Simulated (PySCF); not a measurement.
# From one method to the next for SnN⁺ (triplet), part 2 of 2

PySCF 2.14.0; each run moves one setting of the base script, with the edits that it forces. Earlier steps stand in the parts before.

## 4. 0.5*hf+0.5*b88,lyp

Edit 2 changes functional: x3lyp → 0.5*hf+0.5*b88,lyp.

input.py reads:

```python
from pyscf import gto, dft

mol = gto.M(
    atom='Sn 0 0 0; N 0 0 2.21',
    basis='ano-rcc-vdzp',
    charge=1,
    spin=2,
    verbose=4,
)
mf = dft.ROKS(mol, xc='0.5*hf+0.5*b88,lyp')
mf = mf.sfx2c1e()
mf.kernel()
mf.analyze()
print('orbital energies (hartree):', mf.mo_energy[..., max(0, mol.nelec[1]-3):mol.nelec[0]+3].round(4))
```

The run is started by

```sh
$ python input.py
```

Log:

```text
[... 37 set-up lines left out, the same as in an earlier log ...]
XC functionals = 0.5*hf+0.5*b88,lyp
[... 18 set-up lines left out, the same as in an earlier log ...]
init E= -6230.81778921937
  HOMO = -0.245134013794178  LUMO = -0.0940805367381382  gap/eV = 4.11037
cycle= 1 E= -6230.81078295335  delta_E= 0.00701  |g|= 0.233  |ddm|=  1.5
  HOMO = -0.482729349709755  LUMO = -0.32067869814159  gap/eV = 4.40962
cycle= 2 E= -6230.82504118003  delta_E= -0.0143  |g|= 0.204  |ddm|= 0.384
  HOMO = -0.407041157406772  LUMO = -0.313199906379341  gap/eV = 2.55355
cycle= 3 E= -6230.83208179543  delta_E= -0.00704  |g|= 0.108  |ddm|= 0.329
  HOMO = -0.429766401308664  LUMO = -0.302068191128132  gap/eV = 3.47485
cycle= 4 E= -6230.83812347558  delta_E= -0.00604  |g|= 0.0513  |ddm|= 0.229
  HOMO = -0.421283954538652  LUMO = -0.303244947314856  gap/eV = 3.21200
cycle= 5 E= -6230.83912818348  delta_E= -0.001  |g|= 0.0152  |ddm|= 0.0466
  HOMO = -0.418785637334437  LUMO = -0.304949996034902  gap/eV = 3.09763
cycle= 6 E= -6230.83925078427  delta_E= -0.000123  |g|= 0.00267  |ddm|= 0.023
  HOMO = -0.418367379489396  LUMO = -0.305254681417282  gap/eV = 3.07795
cycle= 7 E= -6230.83925471698  delta_E= -3.93e-06  |g|= 0.001  |ddm|= 0.00593
  HOMO = -0.418584475806163  LUMO = -0.305171096827653  gap/eV = 3.08614
cycle= 8 E= -6230.83925505097  delta_E= -3.34e-07  |g|= 9.16e-05  |ddm|= 0.00116
  HOMO = -0.418571000610525  LUMO = -0.30515917693095  gap/eV = 3.08609
cycle= 9 E= -6230.83925505531  delta_E= -4.34e-09  |g|= 4.35e-05  |ddm|= 0.000277
  HOMO = -0.418577253045095  LUMO = -0.305155236809375  gap/eV = 3.08637
cycle= 10 E= -6230.83925505671  delta_E= -1.4e-09  |g|= 1.51e-05  |ddm|= 0.000134
  HOMO = -0.418575042522582  LUMO = -0.30515611330659  gap/eV = 3.08629
cycle= 11 E= -6230.83925505689  delta_E= -1.8e-10  |g|= 3.08e-07  |ddm|= 3.29e-05
  HOMO = -0.418574944828609  LUMO = -0.305156133634885  gap/eV = 3.08628
Extra cycle  E= -6230.83925505689  delta_E=    0  |g|= 5e-07  |ddm|= 1.45e-06
converged SCF energy = -6230.83925505689
**** SCF Summaries ****
Total Energy =                       -6230.839255056886032
Nuclear Repulsion Energy =              83.806345620814483
One-electron Energy =                -8715.987952863753890
Two-electron Energy =                 2401.342352186053631
Two-electron Coulomb Energy =         2574.682415013697209
DFT Exchange-Correlation Energy =     -173.340062827643749
HOMO-LUMO gap [eV] =                     3.086283053321928
**** MO energy ****
                Roothaan           | alpha              | beta
MO #1   energy= -1071.71935535424  | -1071.71941312851  | -1071.71929757998  occ= 2
MO #2   energy= -163.799341667288  | -163.799420773889  | -163.799262560686  occ= 2
MO #3   energy= -147.051055578338  | -147.051169725444  | -147.050941431232  occ= 2
MO #4   energy= -147.051055578329  | -147.051169725435  | -147.050941431223  occ= 2
MO #5   energy= -147.049691851055  | -147.049768985854  | -147.049614716255  occ= 2
MO #6   energy= -32.6063837798405  | -32.6064735760601  | -32.6062939836211  occ= 2
MO #7   energy= -27.0515943507242  | -27.0517348657318  | -27.0514538357166  occ= 2
MO #8   energy= -27.0515943507055  | -27.0517348657131  | -27.0514538356979  occ= 2
MO #9   energy= -27.0474647479647  | -27.047528753242   | -27.0474007426874  occ= 2
MO #10  energy= -18.4662598331734  | -18.4663571651166  | -18.4661625012302  occ= 2
MO #11  energy= -18.4662597400528  | -18.4663570720152  | -18.4661624080902  occ= 2
MO #12  energy= -18.4629454719041  | -18.4630830226546  | -18.4628079211537  occ= 2
MO #13  energy= -18.4629454718954  | -18.4630830226457  | -18.4628079211451  occ= 2
MO #14  energy= -18.4619037684894  | -18.461955964212   | -18.4618515727668  occ= 2
MO #15  energy= -15.0727623701785  | -15.0915777187429  | -15.0539470216141  occ= 2
MO #16  energy= -5.72086314093918  | -5.72119985689604  | -5.7205264249824   occ= 2
MO #17  energy= -3.99719676312294  | -3.99761142486765  | -3.99678210137823  occ= 2
MO #18  energy= -3.99719676310554  | -3.99761142485003  | -3.99678210136106  occ= 2
MO #19  energy= -3.9861449449835   | -3.98638774989517  | -3.98590214007183  occ= 2
MO #20  energy= -1.45603540265426  | -1.45638356231636  | -1.45568724299213  occ= 2
MO #21  energy= -1.45603513449971  | -1.45638329370813  | -1.45568697529126  occ= 2
MO #22  energy= -1.4451499501077   | -1.4456800785421   | -1.4446198216758   occ= 2
MO #23  energy= -1.4451499500925   | -1.4456800785264   | -1.44461982166111  occ= 2
MO #24  energy= -1.44478047980105  | -1.44534100268     | -1.4442199569221   occ= 2
MO #25  energy= -1.03153197277861  | -1.10494390256216  | -0.958120042995021 occ= 2
MO #26  energy= -0.732237472025141 | -0.741671790497822 | -0.722803153552449 occ= 2
MO #27  energy= -0.530264581165766 | -0.545389430131745 | -0.515139732199772 occ= 2
MO #28  energy= -0.418574944896418 | -0.603332040316726 | -0.233817925731706 occ= 1
MO #29  energy= -0.418574944828609 | -0.603332040249476 | -0.233817925663363 occ= 1
MO #30  energy= -0.305156133634885 | -0.315202447215618 | -0.295109738849579 occ= 0
MO #31  energy= -0.305156133622677 | -0.315202447205482 | -0.295109738835211 occ= 0
MO #32  energy= -0.194317291941632 | -0.201867698229638 | -0.186766885653606 occ= 0
MO #33  energy= 0.0976669926829369 | 0.0972751913819717 | 0.0980587953052188 occ= 0
MO #34  energy= 0.0976669926979255 | 0.0972751913970173 | 0.098058795320138  occ= 0
MO #35  energy= 0.128773697707357  | 0.126412239316751  | 0.131135156097964  occ= 0
MO #36  energy= 0.210380702354007  | 0.20850059505562   | 0.212260809652479  occ= 0
MO #37  energy= 0.353019969417932  | 0.333439289108292  | 0.372600645011742  occ= 0
MO #38  energy= 0.353019969516928  | 0.333439289208289  | 0.372600645109749  occ= 0
MO #39  energy= 0.367110882229487  | 0.365411151922538  | 0.368810612536461  occ= 0
MO #40  energy= 0.367110939796067  | 0.36541126365922   | 0.368810615932912  occ= 0
MO #41  energy= 0.458862720914144  | 0.44440451441997   | 0.473320927408311  occ= 0
MO #42  energy= 0.657755033174058  | 0.650001863188188  | 0.665508203159958  occ= 0
MO #43  energy= 0.676733275816949  | 0.647416174060569  | 0.706050376079674  occ= 0
MO #44  energy= 0.676733275844047  | 0.647416174089801  | 0.706050376104821  occ= 0
MO #45  energy= 1.08694382908582   | 1.07025444372985   | 1.10363321444181   occ= 0
MO #46  energy= 1.34779317179552   | 1.28279587292343   | 1.41279047066762   occ= 0
MO #47  energy= 1.34779429265581   | 1.28279691324384   | 1.41279167206783   occ= 0
MO #48  energy= 1.41437311343557   | 1.38713215441497   | 1.44161407241731   occ= 0
MO #49  energy= 1.41437311350492   | 1.3871321544783    | 1.44161407249263   occ= 0
MO #50  energy= 1.53011397734021   | 1.52221406503869   | 1.53801388964176   occ= 0
MO #51  energy= 1.60818555146661   | 1.60792353817988   | 1.60844756475334   occ= 0
MO #52  energy= 1.60818555147276   | 1.60792353818601   | 1.60844756475947   occ= 0
MO #53  energy= 1.62300943580881   | 1.6216542954487    | 1.62436457616891   occ= 0
MO #54  energy= 1.62300997661649   | 1.62165484670876   | 1.62436510652421   occ= 0
MO #55  energy= 1.70665214332927   | 1.69783264979006   | 1.71547163684885   occ= 0
MO #56  energy= 1.70665214345379   | 1.69783264991233   | 1.71547163697566   occ= 0
MO #57  energy= 2.10004536856865   | 2.07896336610148   | 2.12112737103584   occ= 0
 ** Mulliken pop on meta-lowdin orthogonal AOs  **
 ** Mulliken pop  **
pop of  0 Sn 1s           2.00000
pop of  0 Sn 2s           2.00000
pop of  0 Sn 3s           2.00000
pop of  0 Sn 4s           1.99999
pop of  0 Sn 5s           1.91557
pop of  0 Sn 6s           0.00960
pop of  0 Sn 2px          2.00000
pop of  0 Sn 2py          2.00000
pop of  0 Sn 2pz          2.00000
pop of  0 Sn 3px          2.00000
pop of  0 Sn 3py          2.00000
pop of  0 Sn 3pz          2.00000
pop of  0 Sn 4px          1.99999
pop of  0 Sn 4py          1.99999
pop of  0 Sn 4pz          1.99998
pop of  0 Sn 5px          0.06515
pop of  0 Sn 5py          0.06515
pop of  0 Sn 5pz          0.67788
pop of  0 Sn 6px          0.00085
pop of  0 Sn 6py          0.00085
pop of  0 Sn 6pz          0.02860
pop of  0 Sn 3dxy         2.00000
pop of  0 Sn 3dyz         2.00000
pop of  0 Sn 3dz^2        2.00000
pop of  0 Sn 3dxz         2.00000
pop of  0 Sn 3dx2-y2      2.00000
pop of  0 Sn 4dxy         1.99998
pop of  0 Sn 4dyz         1.99996
pop of  0 Sn 4dz^2        1.99956
pop of  0 Sn 4dxz         1.99996
pop of  0 Sn 4dx2-y2      1.99998
pop of  0 Sn 5dxy         0.00002
pop of  0 Sn 5dyz         0.00206
pop of  0 Sn 5dz^2        0.00431
pop of  0 Sn 5dxz         0.00206
pop of  0 Sn 5dx2-y2      0.00002
pop of  0 Sn 4f-3         0.00000
pop of  0 Sn 4f-2         0.00001
pop of  0 Sn 4f-1         0.00009
pop of  0 Sn 4f+0         0.00024
pop of  0 Sn 4f+1         0.00009
pop of  0 Sn 4f+2         0.00001
pop of  0 Sn 4f+3         0.00000
pop of  1 N 1s            1.99997
pop of  1 N 2s            1.90346
pop of  1 N 3s            0.00365
pop of  1 N 2px           0.92873
pop of  1 N 2py           0.92873
pop of  1 N 2pz           1.44591
pop of  1 N 3px           0.00194
pop of  1 N 3py           0.00194
pop of  1 N 3pz           0.00681
pop of  1 N 3dxy          0.00000
pop of  1 N 3dyz          0.00124
pop of  1 N 3dz^2         0.00448
pop of  1 N 3dxz          0.00124
pop of  1 N 3dx2-y2       0.00000
 ** Mulliken atomic charges  **
charge of    0Sn =      1.22808
charge of    1N =     -0.22808
Dipole moment(X, Y, Z, Debye):  0.00000, -0.00000, -1.25146
orbital energies (hartree): [-1.0315 -0.7322 -0.5303 -0.4186 -0.4186 -0.3052 -0.3052 -0.1943]
```

It took 19 s on 1 thread, shared host.

Outcome: E(SCF) = -6230.839255 Eh, 11 cycles.

## 5. Comparison

This closing draws on all 2 parts.

| run | E(SCF) (hartree) | from base (eV) | cycles |
| --- | --- | --- | --- |
| base | -6230.769250 | 0 | 9 |
| blyp | -6231.090652 | not comparable | 14 |
| 0.5*hf+0.5*b88,lyp | -6230.839255 | not comparable | 11 |

Wall time on 1 thread, shared host, start-up included: base 16 s; blyp 17 s; 0.5*hf+0.5*b88,lyp 19 s.

Total energies of different functionals can't be compared with each other; differences within one functional can.
